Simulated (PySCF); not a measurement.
**C5H6OS2: runs on many settings**

Which settings matter for C5H6OS2 (`CSc1ccc(O)s1`)?

Programs: PySCF 2.14.0, with density-fitted response routines of our own. Each step states its level of theory. These are calculated values for one molecule in the gas phase, unless marked as measured. Atoms count from 0, in the outputs and in this text.

## 1. The starting structure

14 atoms, charge 0, multiplicity 1; geometry from: GFN2-xTB.

Bonds of the start (Å): C0–S1 1.82, S1–C2 1.75, C2–C3 1.36, C3–C4 1.41, C4–C5 1.36, C5–O6 1.35, C5–S7 1.74, S7–C2 1.75, C0–H8 1.09, C0–H9 1.08, C0–H10 1.09, C3–H11 1.07, C4–H12 1.07, O6–H13 0.96.

## 2. NMR shieldings: BHandHLYP/pcSseg-1

What the job is given:

```
{"job": {"kind": "nmr", "xc": "BHandHLYP", "basis": "pcSseg-1", "pop": false, "gauge": [2, 0, 0], "scf": {"max_cycle": 96}}, "charge": 0, "multiplicity": 1}
C     -2.709089     0.835241     0.453578
S     -2.048510    -0.707976     1.158757
C     -0.358393    -0.540716     0.738031
C      0.480287    -1.531434     0.338012
C      1.814182    -1.103407     0.147164
C      1.982982     0.218545     0.409765
O      3.127763     0.919279     0.291654
S      0.500095     0.972443     0.927349
H     -2.242137     1.683168     0.946586
H     -3.776561     0.830113     0.646676
H     -2.518182     0.855227    -0.615358
H      0.147536    -2.539267     0.172186
H      2.611444    -1.738549    -0.188777
H      2.987904     1.846860     0.512384
```

Level: common gauge origin BHandHLYP/pcSseg-1 NMR shielding, non-relativistic, gas phase.

Command:

```bash
$ OMP_NUM_THREADS=1 python probes_run.py task.json out
```

The driver reads the jobs from task.json and runs them one after another.

The program printed:

```text
final grid: 122976 points
cycle   1  E = -1065.3984219656  dE =  1.721e+00  |g| = 5.853e-01  |ddm| = 3.815e+00
cycle   2  E = -1065.4054028592  dE = -6.981e-03  |g| = 6.053e-01  |ddm| = 9.345e-01
cycle   3  E = -1065.4741626517  dE = -6.876e-02  |g| = 6.368e-02  |ddm| = 5.226e-01
cycle   4  E = -1065.4751108595  dE = -9.482e-04  |g| = 2.716e-02  |ddm| = 9.619e-02
cycle   5  E = -1065.4752723072  dE = -1.614e-04  |g| = 1.129e-02  |ddm| = 4.237e-02
cycle   6  E = -1065.4753034082  dE = -3.110e-05  |g| = 2.796e-03  |ddm| = 1.279e-02
cycle   7  E = -1065.4753053858  dE = -1.978e-06  |g| = 8.865e-04  |ddm| = 3.533e-03
cycle   8  E = -1065.4753056036  dE = -2.178e-07  |g| = 3.912e-04  |ddm| = 1.533e-03
cycle   9  E = -1065.4753056507  dE = -4.702e-08  |g| = 1.095e-04  |ddm| = 5.554e-04
cycle  10  E = -1065.4753056549  dE = -4.202e-09  |g| = 4.535e-05  |ddm| = 2.056e-04
cycle  11  E = -1065.4753056555  dE = -6.912e-10  |g| = 1.072e-05  |ddm| = 7.046e-05
converged SCF energy = -1065.4753056555

GIAO shielding tensors (ppm)
atom      isotropic    diamagn.    paramagn.     s11        s22        s33       span
  0 C      140.420     258.221    -117.801     69.355    101.705    250.199    180.844
  1 S      519.637    1044.120    -524.483    283.631    393.077    882.203    598.572
  2 C      175.726     542.248    -366.522     45.218    193.225    288.735    243.517
  3 C      114.929     444.777    -329.849     20.498     89.451    234.837    214.340
  4 C      145.672     483.630    -337.958     39.296    155.209    242.513    203.218
  5 C      112.709     559.951    -447.241    -20.980    126.969    232.139    253.119
  6 O      234.858     511.971    -277.114    143.520    273.906    287.147    143.628
  7 S      350.373    1207.637    -857.264    172.383    395.364    483.373    310.990
  8 H       28.585      68.759     -40.174    -47.538     18.877    114.417    161.955
  9 H      -54.392    -300.289     245.897   -121.810   -103.027     61.661    183.471
 10 H       40.535      94.501     -53.965    -26.854     31.340    117.120    143.974
 11 H       44.769       3.604      41.165    -14.808     54.681     94.434    109.242
 12 H       57.303     100.845     -43.542     27.704     65.905     78.302     50.598
 13 H       44.809      27.918      16.890      3.775     39.999     90.651     86.876
```

Wall time 15 s (1 thread of Intel Xeon 6975P-C, shared host); peak memory 0.74 GiB.

It converged, yet the result is unsound: a common gauge origin replaces GIAOs, so the shieldings depend on where the origin lies.

## 3. Excited states and response: B97-2/6-31G

Same as in step 2 but for these lines:

```diff
@@ -1,2 +1,2 @@
-{"job": {"kind": "nmr", "xc": "BHandHLYP", "basis": "pcSseg-1", "pop": false, "gauge": [2, 0, 0], "scf": {"max_cycle": 96}}, "charge": 0, "multiplicity": 1}
+{"job": {"kind": "uv", "xc": "B97-2", "basis": "6-31G", "nstates": 6, "ntriplets": 2, "tda": false, "scf": {"guess": "huckel"}, "grid": 3}, "charge": 0, "multiplicity": 1}
 C     -2.709089     0.835241     0.453578
```

Method: TDDFT B97-2/6-31G, vertical, gas phase, core orbitals frozen in the response.

The program printed:

```text
final grid: 181280 points
cycle   1  E = -1060.6659214850  dE =  1.577e+00  |g| = 4.071e+00  |ddm| = 7.662e+00
cycle   2  E = -1043.2525461726  dE =  1.741e+01  |g| = 5.592e+00  |ddm| = 3.573e+01
cycle   3  E = -1055.1230759203  dE = -1.187e+01  |g| = 5.110e+00  |ddm| = 3.773e+01
cycle   4  E = -1064.5378022962  dE = -9.415e+00  |g| = 1.762e+00  |ddm| = 1.491e+01
cycle   5  E = -1064.6262523044  dE = -8.845e-02  |g| = 1.605e+00  |ddm| = 3.572e+00
cycle   6  E = -1065.4336728084  dE = -8.074e-01  |g| = 4.692e-01  |ddm| = 2.782e+00
cycle   7  E = -1065.4619731754  dE = -2.830e-02  |g| = 3.427e-01  |ddm| = 9.941e-01
cycle   8  E = -1065.4946213142  dE = -3.265e-02  |g| = 9.109e-02  |ddm| = 5.580e-01
cycle   9  E = -1065.4968554202  dE = -2.234e-03  |g| = 2.352e-02  |ddm| = 1.394e-01
cycle  10  E = -1065.4970106029  dE = -1.552e-04  |g| = 9.027e-03  |ddm| = 4.921e-02
cycle  11  E = -1065.4970361310  dE = -2.553e-05  |g| = 2.255e-03  |ddm| = 2.039e-02
cycle  12  E = -1065.4970375507  dE = -1.420e-06  |g| = 1.044e-03  |ddm| = 5.020e-03
cycle  13  E = -1065.4970378403  dE = -2.896e-07  |g| = 2.455e-04  |ddm| = 1.565e-03
cycle  14  E = -1065.4970378569  dE = -1.653e-08  |g| = 2.860e-05  |ddm| = 3.676e-04
cycle  15  E = -1065.4970378571  dE = -2.981e-10  |g| = 7.852e-06  |ddm| = 7.378e-05
converged SCF energy = -1065.4970378571

Static polarisability (au): isotropic 81.868, principal 43.009 86.068 116.527

Singlet excitations
state   eV       nm        f      main configurations
  1   4.4743    277.1   0.01553   H->L+1 0.64, H->L 0.35
  2   4.8683    254.7   0.16222   H->L 0.57, H->L+1 0.33
  3   5.7187    216.8   0.01192   H->L+2 0.93
  4   6.1281    202.3   0.01619   H-2->L+1 0.37, H-2->L 0.27, H-1->L 0.26
  5   6.1307    202.2   0.06026   H-1->L 0.61, H-2->L+1 0.19, H-2->L 0.11
  6   6.3095    196.5   0.02153   H-1->L+1 0.32, H-2->L+1 0.27, H-2->L 0.22

Triplet excitations (Tamm-Dancoff, eV): 3.3423 4.3170
```

Run time: 15 s. Hardware: 1 thread of Intel Xeon 6975P-C, shared host; peak memory 0.58 GiB.

The orbitals next to the gap, with their largest atomic shares:

| orbital | eV | atoms |
| --- | --- | --- |
| HOMO−3 | -8.90 | S1 53 %, S7 12 %, C0 11 % |
| HOMO−2 | -7.23 | S7 56 %, C3 22 %, C4 16 % |
| HOMO−1 | -7.11 | S1 52 %, C4 16 %, O6 10 % |
| HOMO | -5.41 | S1 29 %, C2 19 %, C5 16 % |
| LUMO | -0.14 | C2 26 %, C5 24 %, C3 16 % |
| LUMO+1 | 0.27 | S7 32 %, C2 20 %, H13 17 % |
| LUMO+2 | 1.38 | S1 32 %, C0 18 %, C5 13 % |

With each of the 6 states as a Gaussian band of 0.4 eV half-width at 1/e, the curve within the window shown has maxima at 256 nm (ε 6,800), 202 nm (ε 4,000) L/(mol cm). Beyond the last state computed it falls off for lack of states. The curve at chosen wavelengths:

```tsv
nm	ε (L/mol/cm)
188	1236
193	2518
199	3792
204	3914
209	3228
214	2264
220	1389
225	1159
230	1495
236	2657
241	4060
246	5473
251	6481
257	6801
262	6330
267	5405
272	4296
278	3024
283	2149
288	1477
294	911
299	596
304	383
309	242
315	137
320	84
```

Leading natural transition orbitals of singlet state 2: the hole lies on S1 39 %; C2, C5 about 13 % each; C4 9 %; the particle on C2, C5 about 20 % each; S7 16 %; C3 12 %.

Leading natural transition orbitals of singlet state 1: the hole lies on S1 27 %; C2, C5 about 17 % each; C4 12 %; the particle on S7 29 %; H13 21 %; C2 16 %.

Ground-state properties from the same run:

| property | computed |
| --- | --- |
| dipole moment (D) | 2.13 |
| polarisability (Å³) | 12.13 |
| HOMO–LUMO gap (eV) | 5.26 |
| −ε(HOMO) (eV) | 5.41 |

Orbitals, density, ELF and potential are computed afterwards from the orbital file.

Frontier orbitals at B97-2/6-31G, with the share of their density that lies nearest to each atom:

| orbital | energy (eV) | lies on |
| --- | --- | --- |
| HOMO | -5.41 | S1 28 %; C2, C5 about 17 % each; C3, C4 about 10 % each |
| LUMO | -0.14 | C2, C5 about 22 % each; S7 15 %; C3 14 % |

ELF in a plane through or near 10 of the atoms.

Ten even steps from '0' (0.00) to '9' (1.00):
```
0000000000000000000000000000
0000000000000000000000000000
0000000000000000000000000000
0000000010000000000000000000
0000000797002331000000000000
0000001799005785002530000000
0000036784028998019982000000
0000168655562168039983210000
0000058772382246028867883000
0000001033354775026239997000
0000000147721536547768995000
0000017882385846655621320000
0000039995876664678830000000
0000018982366720699850000000
0000002310189960278840000000
0000000000299970046410000000
0000000000069830000000000000
0000000000000000000000000000
0000000000000000000000000000
0000000000000000000000000000
```
The map spans 12.9 Å across and 10.2 Å up, centred on the molecule. Atoms in the plane (x, y in Å): C0 (2.8, 0.4), C2 (0.3, -0.6), C3 (-0.7, -1.4), C4 (-2.0, -0.8), C5 (-1.9, 0.6), O6 (-2.9, 1.4), H8 (2.5, 1.3), H9 (3.9, 0.2), H11 (-0.6, -2.5), H13 (-2.6, 2.3).

log10 of the density (e/Å³) in the same plane.

Ten even steps from ' ' (-4.0) to '@' (1.7):
```
                                                        
                                                        
                                                        
            ::::--::::..::::::..                        
          ::--++++==------------::::::::::..            
        ::--++**##**====++++++==----------::..          
      ..--==**####**++++******++====++++++==--::..      
      ..--++##%%%%##****######**==++**##**++==--::..    
      ..--==**############%%##**==++**####**++==--..    
        ::--==++**%%##**********++++**%%####**++--::    
        ..::==++**####****######******##******==--::    
        ..--++**##@@############**####**++++==--::..    
        ..--++****######@@##******####**++==--::..      
        ..::==++++++****####++++++****++==--::..        
          ..------====**##**++==========--::..          
            ..::::--==++**++==----------::..            
                  ..::--====--::..::::....              
                    ....::::..                          
                                                        
                                                        
```
The map spans 12.9 Å across and 10.2 Å up, centred on the molecule. Atoms in the plane (x, y in Å): C0 (2.8, 0.4), C2 (0.3, -0.6), C3 (-0.7, -1.4), C4 (-2.0, -0.8), C5 (-1.9, 0.6), O6 (-2.9, 1.4), H8 (2.5, 1.3), H9 (3.9, 0.2), H11 (-0.6, -2.5), H13 (-2.6, 2.3).

On the surface of density 0.002 e/bohr³ the electrostatic potential runs from -1.34 V near O6 to 2.91 V near H13.

## 4. Indirect couplings: LDA/6-31++G**

Same as in step 3 but for these lines:

```diff
@@ -1,2 +1,2 @@
-{"job": {"kind": "uv", "xc": "B97-2", "basis": "6-31G", "nstates": 6, "ntriplets": 2, "tda": false, "scf": {"guess": "huckel"}, "grid": 3}, "charge": 0, "multiplicity": 1}
+{"job": {"kind": "j", "xc": "LDA", "basis": "6-31++G**"}, "charge": 0, "multiplicity": 1}
 C     -2.709089     0.835241     0.453578
```

Level: LDA/6-31++G** indirect spin-spin coupling, non-relativistic, gas phase.

The program printed:

```text
coarse grid: 13488 points
cycle   1  E = -1060.6056440852  dE =  1.269e+00  |g| = 7.695e-01  |ddm| = 1.751e+01
cycle   2  E = -1060.2031159613  dE =  4.025e-01  |g| = 1.494e+00  |ddm| = 4.216e+01
cycle   3  E = -1060.7296268023  dE = -5.265e-01  |g| = 2.168e-01  |ddm| = 3.095e+01
cycle   4  E = -1060.7421550943  dE = -1.253e-02  |g| = 9.860e-02  |ddm| = 1.817e+00
cycle   5  E = -1060.7441541266  dE = -1.999e-03  |g| = 5.269e-02  |ddm| = 1.514e+00
cycle   6  E = -1060.7447815722  dE = -6.274e-04  |g| = 1.934e-02  |ddm| = 2.088e-01
cycle   7  E = -1060.7448788919  dE = -9.732e-05  |g| = 6.530e-03  |ddm| = 2.598e-01
cycle   8  E = -1060.7448897347  dE = -1.084e-05  |g| = 2.006e-03  |ddm| = 4.294e-02
cycle   9  E = -1060.7448907001  dE = -9.654e-07  |g| = 3.727e-04  |ddm| = 2.624e-02
final grid: 122976 points
cycle  10  E = -1060.6507258119  dE = -2.685e-05  |g| = 4.865e-03  |ddm| = 4.131e-01
cycle  11  E = -1060.6507174204  dE =  8.391e-06  |g| = 7.658e-03  |ddm| = 7.218e-02
cycle  12  E = -1060.6507311643  dE = -1.374e-05  |g| = 1.441e-03  |ddm| = 5.275e-02
cycle  13  E = -1060.6507316802  dE = -5.159e-07  |g| = 4.821e-04  |ddm| = 9.991e-03
cycle  14  E = -1060.6507317335  dE = -5.334e-08  |g| = 2.121e-04  |ddm| = 4.539e-03
cycle  15  E = -1060.6507317460  dE = -1.245e-08  |g| = 5.105e-05  |ddm| = 1.644e-03
cycle  16  E = -1060.6507317466  dE = -6.078e-10  |g| = 1.381e-05  |ddm| = 1.049e-03
converged SCF energy = -1060.6507317466

Indirect spin-spin couplings (Hz)
  i      j    bonds     total        FC       PSO       DSO        SD
  0 C    1 S    1    -11.050   -12.632     1.546     0.035         -
  0 C    2 C    2     -0.531    -0.362    -0.218     0.048         -
  0 C    3 C    3      1.708     1.775    -0.011    -0.055         -
  0 C    5 C    4      0.732     0.832    -0.056    -0.043         -
  0 C    7 S    3      1.827     1.917    -0.101     0.012         -
  0 C    8 H    1    131.949   130.448     0.693     0.808         -
  0 C    9 H    1    127.804   126.347     0.731     0.726         -
  0 C   10 H    1    131.169   129.763     0.636     0.770         -
  0 C   11 H    4     -0.595    -0.444     0.102    -0.253         -
  0 C   12 H    5      0.183     0.274     0.159    -0.251         -
  1 S    2 C    1    -17.661   -16.359    -1.364     0.063         -
  1 S    3 C    2      3.725     4.097    -0.371    -0.000         -
  1 S    4 C    3      0.474     0.603    -0.112    -0.017         -
  1 S    5 C    3     -0.774    -0.484    -0.273    -0.017         -
  1 S    8 H    2      0.125     0.033     0.125    -0.033         -
  1 S    9 H    2      5.798     5.289     0.543    -0.034         -
  1 S   10 H    2      0.219     0.115     0.142    -0.039         -
  1 S   11 H    3      0.824     0.931    -0.118     0.011         -
  2 C    3 C    1     86.114    91.826    -6.042     0.330         -
  2 C    4 C    2      3.199     2.868     0.278     0.053         -
  2 C    5 C    2      8.537     8.552    -0.107     0.091         -
  2 C    6 O    3      0.622     0.644    -0.064     0.042         -
  2 C    7 S    1    -16.490   -12.830    -3.727     0.067         -
  2 C    8 H    3      3.362     3.299    -0.143     0.205         -
  2 C    9 H    3      9.592     9.866     0.092    -0.366         -
  2 C   10 H    3      0.952     0.851    -0.161     0.261         -
  2 C   11 H    2      5.094     6.083    -0.838    -0.152         -
  2 C   12 H    3      9.873     9.841     0.447    -0.415         -
  2 C   13 H    4     -1.035    -0.472    -0.217    -0.346         -
  3 C    4 C    1     81.770    85.241    -3.753     0.282         -
  3 C    5 C    2      7.451     7.185     0.205     0.062         -
  3 C    6 O    3     -1.739    -1.879     0.095     0.045         -
  3 C    7 S    2      0.519     0.919    -0.401     0.001         -
  3 C    8 H    4     -0.337    -0.154     0.070    -0.253         -
  3 C    9 H    4      0.395     0.531     0.188    -0.323         -
  3 C   10 H    4      0.194     0.219     0.029    -0.054         -
  3 C   11 H    1    152.846   151.528     0.252     1.066         -
  3 C   12 H    2      2.927     3.625    -0.420    -0.278         -
  3 C   13 H    4      0.288     0.523     0.212    -0.447         -
  4 C    5 C    1     96.758   102.107    -5.685     0.336         -
  4 C    6 O    2     -8.501    -9.465     0.949     0.015         -
  4 C    7 S    2      1.393     1.817    -0.424    -0.000         -
  4 C    8 H    5     -0.197    -0.055     0.079    -0.221         -
  4 C    9 H    5      0.383     0.506     0.153    -0.276         -
  4 C   11 H    2      3.526     4.199    -0.410    -0.262         -
  4 C   12 H    1    151.464   149.909     0.503     1.052         -
  4 C   13 H    3      4.904     5.338     0.281    -0.715         -
  5 C    6 O    1     11.810     9.551     2.413    -0.154         -
  5 C    7 S    1    -16.150   -11.634    -4.582     0.066         -
  5 C    8 H    5     -0.193    -0.033     0.013    -0.174         -
  5 C    9 H    5     -0.321    -0.153     0.097    -0.265         -
  5 C   11 H    3     10.458    10.488     0.377    -0.407         -
  5 C   12 H    2      3.392     4.449    -0.862    -0.194         -
  5 C   13 H    2     -2.128    -1.405    -0.290    -0.434         -
  6 O   11 H    4     -0.403    -0.560    -0.044     0.201         -
  6 O   12 H    3     -0.937    -1.126     0.174     0.014         -
  6 O   13 H    1    -85.893   -76.088    -9.375    -0.430         -
  7 S    9 H    4      0.153     0.200     0.023    -0.069         -
  7 S   11 H    3      0.872     1.046    -0.038    -0.136         -
  7 S   12 H    3      0.791     0.970    -0.038    -0.141         -
  7 S   13 H    3      0.321     0.648    -0.386     0.060         -
  8 H    9 H    2     -8.839    -8.627     2.199    -2.411         -
  8 H   10 H    2     -6.035    -5.889     2.143    -2.289         -
  8 H   11 H    5     -0.575     0.012     0.662    -1.249         -
  8 H   12 H    6     -0.383     0.080     0.582    -1.045         -
  8 H   13 H    7     -0.163     0.015    -0.108    -0.070         -
  9 H   10 H    2     -8.587    -8.297     2.220    -2.510         -
  9 H   11 H    5     -0.525     0.015     0.531    -1.072         -
  9 H   13 H    7     -0.333     0.001     0.345    -0.680         -
 10 H   11 H    5     -0.222    -0.006     0.226    -0.441         -
 10 H   12 H    6     -0.258     0.016     0.422    -0.696         -
 10 H   13 H    7     -0.220    -0.010     0.111    -0.321         -
 11 H   12 H    3      3.460     3.534     0.471    -0.545         -
 11 H   13 H    5     -0.474     0.156     1.143    -1.774         -
 12 H   13 H    4     -0.982    -0.129     1.763    -2.616         -
```

It took 20 s on 1 thread of Intel Xeon 6975P-C, shared host; peak memory 0.68 GiB.

This basis has no tight s functions, so the Fermi-contact terms are rough.

A choice of the couplings up to four bonds, sorted by the number of bonds, with means over like pairs; isotopes 13C, 1H, 17O, 33S:

| pair | bonds | J (Hz) | Fermi contact (Hz) | dihedral (°) |
| --- | --- | --- | --- | --- |
| C3–H11 | 1 | 152.8 | 151.5 | – |
| C4–H12 | 1 | 151.5 | 149.9 | – |
| C0–H8 | 1 | 130.3 | 128.9 | – |
| C4–C5 | 1 | 96.8 | 102.1 | – |
| C2–C3 | 1 | 86.1 | 91.8 | – |
| O6–H13 | 1 | -85.9 | -76.1 | – |
| C3–C4 | 1 | 81.8 | 85.2 | – |
| S1–C2 | 1 | -17.7 | -16.4 | – |
| C2–S7 | 1 | -16.5 | -12.8 | – |
| C2–C5 | 2 | 8.5 | 8.6 | – |
| C4–O6 | 2 | -8.5 | -9.5 | – |
| H8–H9 | 2 | -7.8 | -7.6 | – |
| C3–C5 | 2 | 7.5 | 7.2 | – |
| C2–H11 | 2 | 5.1 | 6.1 | – |
| S1–C3 | 2 | 3.7 | 4.1 | – |
| C4–H11 | 2 | 3.5 | 4.2 | – |
| C5–H12 | 2 | 3.4 | 4.4 | – |
| C2–C4 | 2 | 3.2 | 2.9 | – |
| C5–H11 | 3 | 10.5 | 10.5 | 179 |
| C2–H12 | 3 | 9.9 | 9.8 | -179 |
| C4–H13 | 3 | 4.9 | 5.3 | 178 |
| C2–H8 | 3 | 4.6 | 4.7 | – |
| H11–H12 | 3 | 3.5 | 3.5 | 1 |
| C0–S7 | 3 | 1.8 | 1.9 | 43 |
| C3–O6 | 3 | -1.7 | -1.9 | -178 |
| C0–C3 | 3 | 1.7 | 1.8 | -142 |
| C2–H13 | 4 | -1.0 | -0.5 | – |

The spin-dipole term was not solved, so all couplings lack that part.

The response was solved for the nuclei of C, H alone, so couplings that need other nuclei can be missing.

Quadrupole couplings from the field gradients of the same density:

| atom | isotope | eQq/h (MHz) | η |
| --- | --- | --- | --- |
| S1 | 33S | 44.8 | 0.60 |
| S7 | 33S | 28.7 | 1.00 |
| O6 | 17O | -9.118 | 0.91 |

(Part 1 of 2 ends here.)
